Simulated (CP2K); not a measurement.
# One shape, several levels: GeH2Cl2 (dichlorogermane)

We compute a comparison of 4 runs (BLYP-D3(BJ)/DZVP-MOLOPT-SR-GTH, PBE/DZVP-MOLOPT-SR-GTH, PBE/TZV2P-MOLOPT-PBE-GTH, revPBE-D3(BJ)/TZV2P-MOLOPT-PBE-GTH) of GeH2Cl2 (dichlorogermane). 

The results are computed with CP2K 2026.2.

## 1. Starting point

GeH2Cl2: 5 atoms, total charge 0, spin state singlet. SMILES: `[Cl][GeH2][Cl]`. The shape is that of a PBE0-D4/def2-TZVP optimisation.

Bond lengths: Cl1–Ge2 2.140 Å, Ge2–Cl3 2.140 Å, Ge2–H4 1.528 Å, Ge2–H5 1.528 Å. Angles: Cl1–Ge2–Cl3 108.2°, Cl1–Ge2–H4 108.2°, Cl1–Ge2–H5 108.2°, Cl3–Ge2–H4 108.2°, Cl3–Ge2–H5 108.2°, H4–Ge2–H5 115.8°.

## 2. A single-point energy at BLYP-D3(BJ)/DZVP-MOLOPT-SR-GTH (core potential) (run 1)

molecule.inp reads:

```
&GLOBAL
  PROJECT_NAME molecule
  RUN_TYPE ENERGY
  PRINT_LEVEL MEDIUM
&END

&FORCE_EVAL
  METHOD QS
  &DFT
    BASIS_SET_FILE_NAME BASIS_MOLOPT
    POTENTIAL_FILE_NAME GTH_POTENTIALS
    &QS
      METHOD GPW
      EPS_DEFAULT 1.0E-10
    &END
    &MGRID
      CUTOFF 400
      REL_CUTOFF 50
      NGRIDS 4
    &END
    &POISSON
      PERIODIC NONE
      POISSON_SOLVER WAVELET
    &END
    &SCF
      SCF_GUESS ATOMIC
      EPS_SCF 1.0E-06
      MAX_SCF 150
      ADDED_MOS 3
      &DIAGONALIZATION
        ALGORITHM STANDARD
      &END
      &MIXING
        METHOD BROYDEN_MIXING
        ALPHA 0.3
        NBUFFER 8
      &END
    &END
    &XC
      &XC_FUNCTIONAL BLYP
      &END
      &VDW_POTENTIAL
        POTENTIAL_TYPE PAIR_POTENTIAL
        &PAIR_POTENTIAL
          TYPE DFTD3(BJ)
          PARAMETER_FILE_NAME dftd3.dat
          REFERENCE_FUNCTIONAL BLYP
          R_CUTOFF 15
        &END
      &END
    &END
    &PRINT
      &MOMENTS
        PERIODIC F
        REFERENCE COM
        MAX_MOMENT 1
      &END
      &MO ON
        ENERGIES T
        OCCUPATION_NUMBERS T
        NDIGITS 6
        &EACH
          QS_SCF 0
        &END
        ADD_LAST NUMERIC
      &END
      &HIRSHFELD OFF
      &END
    &END
  &END
  &SUBSYS
    &CELL
      ABC 13.4 13.4 13.4
      PERIODIC NONE
    &END
    &COORD
      Cl     5.024550     6.277950     7.959300
      Ge     6.823450     6.515950     6.825700
      Cl     8.375450     5.405450     7.793100
      H      6.597150     5.910650     5.440700
      H      7.209650     7.994550     6.850200
    &END
    &KIND Cl
      BASIS_SET DZVP-MOLOPT-SR-GTH-q7
      POTENTIAL GTH-BLYP-q7
    &END
    &KIND Ge
      BASIS_SET DZVP-MOLOPT-SR-GTH-q4
      POTENTIAL GTH-BLYP-q4
    &END
    &KIND H
      BASIS_SET DZVP-MOLOPT-SR-GTH-q1
      POTENTIAL GTH-BLYP-q1
    &END
  &END
&END
```

Command:

```sh
$ OMP_NUM_THREADS=1 cp2k.psmp -i molecule.inp -o molecule.out
```

Output:

```text
CP2K| version string:                                       CP2K version 2026.2
[...]
 GLOBAL| Method name                                                        CP2K
[...]
 GLOBAL| Run type                                                         ENERGY
[...]
 DFT| Spin restricted Kohn-Sham (RKS) calculation                            RKS
 DFT| Multiplicity                                                             1
[...]
 DFT| Charge                                                                   0
[...]
 FUNCTIONAL| BECKE88:
 FUNCTIONAL| LYP:
[...]
 QS| Method:                                                                 GPW
[...]
 QS| Density cutoff [a.u.]:                                                200.0
[...]
 QS| Relative density cutoff [a.u.]:                                        25.0
[...]
                             - Atoms:                                          5
[...]
                             - Spherical basis functions:                     49
[...]
 Number of electrons:                                                         20
[...]
     1 NoMix/Diag. 0.30E+00    3.4     0.92153979       -34.7237735017 -3.47E+01
[...]
  *** SCF run converged in    19 steps ***
[...]
  Overlap energy of the core charge distribution:               0.00000149885467
  Self energy of the core charge distribution:                -78.60684771317814
  Core Hamiltonian energy:                                     18.54855662070333
  Hartree energy:                                              32.67511470318627
  Exchange-correlation energy:                                 -7.61299522284062
  Dispersion energy:                                           -0.01007476896912
  Total energy:                                               -35.00624488224362
[...]
 ENERGY| Total FORCE_EVAL ( QS ) energy [hartree]            -35.006244882243621
[...]
```

It took 67 s on 1 thread of Arm Neoverse V2, shared host; peak memory 2.8 GiB.

## 3. The energy at PBE/DZVP-MOLOPT-SR-GTH (core potential) (run 2)

gas.inp reads:

```
&GLOBAL
  PROJECT gas
  RUN_TYPE ENERGY
  PRINT_LEVEL MEDIUM
&END

&FORCE_EVAL
  METHOD Quickstep
  &DFT
    BASIS_SET_FILE_NAME BASIS_MOLOPT
    POTENTIAL_FILE_NAME GTH_POTENTIALS
    CHARGE 0
    MULTIPLICITY 1
    &QS
      METHOD GPW
      EPS_DEFAULT 1.0E-10
    &END
    # plane-wave cutoff in Ry
    &MGRID
      CUTOFF 400
      REL_CUTOFF 50
      NGRIDS 4
    &END
    # isolated system
    &POISSON
      PERIODIC NONE
      POISSON_SOLVER WAVELET
    &END
    # self-consistent field
    &SCF
      SCF_GUESS ATOMIC
      EPS_SCF 1.0E-06
      MAX_SCF 40
      &OT ON
        MINIMIZER CG
        PRECONDITIONER FULL_ALL
      &END
      &OUTER_SCF
        EPS_SCF 1.0E-06
        MAX_SCF 5
      &END
    &END
    # exchange and correlation
    &XC
      &XC_FUNCTIONAL PBE
      &END
    &END
    &PRINT
      &MOMENTS
        PERIODIC F
        REFERENCE COM
        MAX_MOMENT 1
      &END
      &MO_CUBES
        NLUMO 5
        NHOMO -1
        WRITE_CUBE F
      &END
      &HIRSHFELD OFF
      &END
    &END
  &END
  &SUBSYS
    &CELL
      ABC [angstrom] 13.4 13.4 13.4
      PERIODIC NONE
    &END
    &COORD
      Cl    -1.771500    -0.157700     0.977200
      Ge     0.027400     0.080300    -0.156400
      Cl     1.579400    -1.030200     0.811000
      H     -0.198900    -0.525000    -1.541400
      H      0.413600     1.558900    -0.131900
    &END
    &TOPOLOGY
      &CENTER_COORDINATES
      &END
    &END
    &KIND Cl
      BASIS_SET DZVP-MOLOPT-SR-GTH-q7
      POTENTIAL GTH-PBE-q7
    &END
    &KIND Ge
      BASIS_SET DZVP-MOLOPT-SR-GTH-q4
      POTENTIAL GTH-PBE-q4
    &END
    &KIND H
      BASIS_SET DZVP-MOLOPT-SR-GTH-q1
      POTENTIAL GTH-PBE-q1
    &END
  &END
&END
```

Command:

```sh
$ OMP_NUM_THREADS=1 cp2k.psmp -i gas.inp > gas.out 2>&1
```

Output:

```text
CP2K| version string:                                       CP2K version 2026.2
[...]
 GLOBAL| Method name                                                        CP2K
[...]
 GLOBAL| Run type                                                         ENERGY
[...]
 DFT| Spin restricted Kohn-Sham (RKS) calculation                            RKS
 DFT| Multiplicity                                                             1
[...]
 DFT| Charge                                                                   0
[...]
 FUNCTIONAL| PBE:
 QS| Method:                                                                 GPW
[...]
 QS| Density cutoff [a.u.]:                                                200.0
[...]
 QS| Relative density cutoff [a.u.]:                                        25.0
[...]
                             - Atoms:                                          5
[...]
                             - Spherical basis functions:                     49
[...]
 Number of electrons:                                                         20
[...]
     1 OT CG       0.15E+00    3.7     0.16334360       -34.1731647094 -3.42E+01
[...]
    19 OT CG       0.12E+00    3.1     0.00000055       -35.0992849049 -4.85E-11
  *** SCF run converged in    19 steps ***
[...]
  Overlap energy of the core charge distribution:               0.00000149885467
  Self energy of the core charge distribution:                -78.60684771317814
  Core Hamiltonian energy:                                     18.50377236005322
  Hartree energy:                                              32.69790952251648
  Exchange-correlation energy:                                 -7.69412057319384
  Total energy:                                               -35.09928490494762
[...]
 HOMO - LUMO gap [eV] :    5.913979
 ENERGY| Total FORCE_EVAL ( QS ) energy [hartree]            -35.099284904947616
[...]
```

Wall time 98 s (1 thread of Arm Neoverse V2, shared host); peak memory 1.4 GiB.

## 4. A single-point energy at PBE/TZV2P-MOLOPT-PBE-GTH (core potential) (run 3)

mol.inp reads:

```
&GLOBAL
  PROJECT_NAME mol
  RUN_TYPE ENERGY
  PRINT_LEVEL MEDIUM
&END GLOBAL

&FORCE_EVAL
  METHOD QS
  &DFT
    BASIS_SET_FILE_NAME BASIS_MOLOPT_UZH
    POTENTIAL_FILE_NAME POTENTIAL_UZH
    ! Quickstep
    &QS
      METHOD GPW
      EPS_DEFAULT 1.0E-10
    &END QS
    &MGRID
      CUTOFF 400
      REL_CUTOFF 50
      NGRIDS 4
    &END MGRID
    ! isolated system
    &POISSON
      PERIODIC NONE
      POISSON_SOLVER WAVELET
    &END POISSON
    ! SCF settings
    &SCF
      SCF_GUESS ATOMIC
      EPS_SCF 1.0E-06
      MAX_SCF 100
      ADDED_MOS 5
      &DIAGONALIZATION
        ALGORITHM STANDARD
      &END DIAGONALIZATION
      &MIXING
        METHOD BROYDEN_MIXING
        ALPHA 0.3
        NBUFFER 8
      &END MIXING
    &END SCF
    ! exchange and correlation
    &XC
      &XC_FUNCTIONAL PBE
      &END XC_FUNCTIONAL
    &END XC
    ! extra output
    &PRINT
      &MOMENTS
        PERIODIC F
        REFERENCE COM
        MAX_MOMENT 1
      &END MOMENTS
      &MO ON
        ENERGIES T
        OCCUPATION_NUMBERS T
        NDIGITS 6
        &EACH
          QS_SCF 0
        &END EACH
        ADD_LAST NUMERIC
      &END MO
      &HIRSHFELD OFF
      &END HIRSHFELD
    &END PRINT
  &END DFT
  ! atoms, cell and kinds
  &SUBSYS
    ! box in angstrom
    &CELL
      ABC 13.4 13.4 13.4
      PERIODIC NONE
    &END CELL
    &COORD
      Cl    -1.771500    -0.157700     0.977200
      Ge     0.027400     0.080300    -0.156400
      Cl     1.579400    -1.030200     0.811000
      H     -0.198900    -0.525000    -1.541400
      H      0.413600     1.558900    -0.131900
    &END COORD
    &TOPOLOGY
      &CENTER_COORDINATES
      &END CENTER_COORDINATES
    &END TOPOLOGY
    &KIND Cl
      BASIS_SET TZV2P-MOLOPT-PBE-GTH-q7
      POTENTIAL GTH-PBE-q7
    &END KIND
    &KIND Ge
      BASIS_SET TZV2P-MOLOPT-PBE-GTH-q4
      POTENTIAL GTH-PBE-q4
    &END KIND
    &KIND H
      BASIS_SET TZV2P-MOLOPT-PBE-GTH-q1
      POTENTIAL GTH-PBE-q1
    &END KIND
  &END SUBSYS
&END FORCE_EVAL
```

Command:

```sh
$ OMP_NUM_THREADS=1 cp2k.psmp mol.inp > mol.out
```

Output:

```text
CP2K| version string:                                       CP2K version 2026.2
[...]
 GLOBAL| Method name                                                        CP2K
[...]
 GLOBAL| Run type                                                         ENERGY
[...]
 DFT| Spin restricted Kohn-Sham (RKS) calculation                            RKS
 DFT| Multiplicity                                                             1
[...]
 DFT| Charge                                                                   0
[...]
 FUNCTIONAL| PBE:
 QS| Method:                                                                 GPW
[...]
 QS| Density cutoff [a.u.]:                                                200.0
[...]
 QS| Relative density cutoff [a.u.]:                                        25.0
[...]
                             - Atoms:                                          5
[...]
                             - Spherical basis functions:                    115
[...]
 Number of electrons:                                                         20
[...]
     1 NoMix/Diag. 0.30E+00    3.7     1.10162586       -34.9412529839 -3.49E+01
[...]
    23 Broy./Diag. 0.30E+00    3.9     0.00000044       -35.1075892758  1.52E-06
  *** SCF run converged in    23 steps ***
[...]
  Overlap energy of the core charge distribution:               0.00000154145678
  Self energy of the core charge distribution:                -78.56746834392493
  Core Hamiltonian energy:                                     18.33581875507228
  Hartree energy:                                              32.79536086345311
  Exchange-correlation energy:                                 -7.67130209182495
  Total energy:                                               -35.10758927576772
[...]
 ENERGY| Total FORCE_EVAL ( QS ) energy [hartree]            -35.107589275767715
[...]
```

Wall time 90 s (1 thread of Arm Neoverse V2, shared host); peak memory 2.7 GiB.

## 5. The energy at revPBE-D3(BJ)/TZV2P-MOLOPT-PBE-GTH (core potential) (run 4)

mol.inp reads:

```
&GLOBAL
   PROJECT mol
   RUN_TYPE ENERGY
   PRINT_LEVEL MEDIUM
&END GLOBAL

&FORCE_EVAL
   METHOD QS
   &DFT
      BASIS_SET_FILE_NAME BASIS_MOLOPT_UZH
      POTENTIAL_FILE_NAME POTENTIAL_UZH
      CHARGE 0
      MULTIPLICITY 1
      ! Quickstep
      &QS
         METHOD GPW
         EPS_DEFAULT 1.0E-10
      &END QS
      ! real-space grids
      &MGRID
         CUTOFF 400
         REL_CUTOFF 50
         NGRIDS 4
      &END MGRID
      ! no periodic images
      &POISSON
         PERIODIC NONE
         POISSON_SOLVER WAVELET
      &END POISSON
      &SCF
         SCF_GUESS ATOMIC
         EPS_SCF 1.0E-06
         MAX_SCF 80
         ADDED_MOS 10
         &DIAGONALIZATION
            ALGORITHM STANDARD
         &END DIAGONALIZATION
         &MIXING
            METHOD BROYDEN_MIXING
            ALPHA 0.3
            NBUFFER 8
         &END MIXING
      &END SCF
      ! exchange and correlation
      &XC
         &XC_FUNCTIONAL
            &PBE
               PARAMETRIZATION REVPBE
            &END PBE
         &END XC_FUNCTIONAL
         &VDW_POTENTIAL
            POTENTIAL_TYPE PAIR_POTENTIAL
            &PAIR_POTENTIAL
               TYPE DFTD3(BJ)
               PARAMETER_FILE_NAME dftd3.dat
               REFERENCE_FUNCTIONAL revPBE
               R_CUTOFF 15
            &END PAIR_POTENTIAL
         &END VDW_POTENTIAL
      &END XC
      ! extra output
      &PRINT
         &MOMENTS
            PERIODIC F
            REFERENCE COM
            MAX_MOMENT 1
         &END MOMENTS
         &MO ON
            ENERGIES T
            OCCUPATION_NUMBERS T
            NDIGITS 6
            &EACH
               QS_SCF 0
            &END EACH
            ADD_LAST NUMERIC
         &END MO
         &HIRSHFELD OFF
         &END HIRSHFELD
      &END PRINT
   &END DFT
   &SUBSYS
      &CELL
         ABC [angstrom] 13.4 13.4 13.4
         PERIODIC NONE
      &END CELL
      &COORD
         Cl     5.024550     6.277950     7.959300
         Ge     6.823450     6.515950     6.825700
         Cl     8.375450     5.405450     7.793100
         H      6.597150     5.910650     5.440700
         H      7.209650     7.994550     6.850200
      &END COORD
      &KIND Cl
         BASIS_SET TZV2P-MOLOPT-PBE-GTH-q7
         POTENTIAL GTH-PBE-q7
      &END KIND
      &KIND Ge
         BASIS_SET TZV2P-MOLOPT-PBE-GTH-q4
         POTENTIAL GTH-PBE-q4
      &END KIND
      &KIND H
         BASIS_SET TZV2P-MOLOPT-PBE-GTH-q1
         POTENTIAL GTH-PBE-q1
      &END KIND
   &END SUBSYS
&END FORCE_EVAL
```

Command:

```sh
$ OMP_NUM_THREADS=1 cp2k.psmp -i mol.inp > mol.out 2>&1
```

Output:

```text
CP2K| version string:                                       CP2K version 2026.2
[...]
 GLOBAL| Method name                                                        CP2K
[...]
 GLOBAL| Run type                                                         ENERGY
[...]
 DFT| Spin restricted Kohn-Sham (RKS) calculation                            RKS
 DFT| Multiplicity                                                             1
[...]
 DFT| Charge                                                                   0
[...]
 FUNCTIONAL| PBE:
[...]
 QS| Method:                                                                 GPW
[...]
 QS| Density cutoff [a.u.]:                                                200.0
[...]
 QS| Relative density cutoff [a.u.]:                                        25.0
[...]
                             - Atoms:                                          5
[...]
                             - Spherical basis functions:                    115
[...]
 Number of electrons:                                                         20
[...]
     1 NoMix/Diag. 0.30E+00    3.8     1.10050724       -34.9962271295 -3.50E+01
[...]
  *** SCF run converged in    23 steps ***
[...]
  Overlap energy of the core charge distribution:               0.00000154145678
  Self energy of the core charge distribution:                -78.56746834392493
  Core Hamiltonian energy:                                     18.37642858661101
  Hartree energy:                                              32.76959182311498
  Exchange-correlation energy:                                 -7.73605131034791
  Dispersion energy:                                           -0.01007317105845
  Total energy:                                               -35.16757087414852
[...]
 ENERGY| Total FORCE_EVAL ( QS ) energy [hartree]            -35.167570874148524
[...]
```

Run time: 89 s. Hardware: 1 thread of Arm Neoverse V2, shared host; peak memory 2.8 GiB.

## 6. The series

| run | level | core potential | iteration cap | energy (Eh) | dipole moment (D) | HOMO energy (eV) | LUMO energy (eV) | wall time |
| --- | --- | --- | --- | --- | --- | --- | --- | --- |
| 1 | BLYP-D3(BJ)/DZVP-MOLOPT-SR-GTH (core potential) | GTH-BLYP | 150 | -35.006245 | 2.20 | -7.25 | -1.32 | 67 s |
| 2 | PBE/DZVP-MOLOPT-SR-GTH (core potential) | GTH-PBE | 40 | -35.099285 | 2.21 | -7.41 | -1.50 | 98 s |
| 3 | PBE/TZV2P-MOLOPT-PBE-GTH (core potential) | GTH-PBE | 100 | -35.107589 | 1.90 | -7.64 | -1.81 | 90 s |
| 4 | revPBE-D3(BJ)/TZV2P-MOLOPT-PBE-GTH (core potential) | GTH-PBE | 80 | -35.167571 | 1.89 | -7.60 | -1.76 | 89 s |

## 7. Outcome

| quantity | value |
| --- | --- |
| run 4: total energy | -35.16757 Eh |
| run 4: dipole moment | 1.89 D |
| run 4: HOMO energy | -7.60 eV |
| run 4: LUMO energy | -1.76 eV |
| run 4: HOMO–LUMO gap | 5.84 eV |
| run 4: dispersion energy | -26.45 kJ/mol |

The dipole moment (its size) runs from 1.89 D (revPBE-D3(BJ)/TZV2P-MOLOPT-PBE-GTH) to 2.21 D (PBE/DZVP-MOLOPT-SR-GTH). The two ends differ in method and basis. The HOMO–LUMO gap runs from 5.82 eV (PBE/TZV2P-MOLOPT-PBE-GTH) to 5.94 eV (BLYP-D3(BJ)/DZVP-MOLOPT-SR-GTH). Totals of different functionals can't be ranked against each other. All runs together took 5.7 min, the longest 98 s.
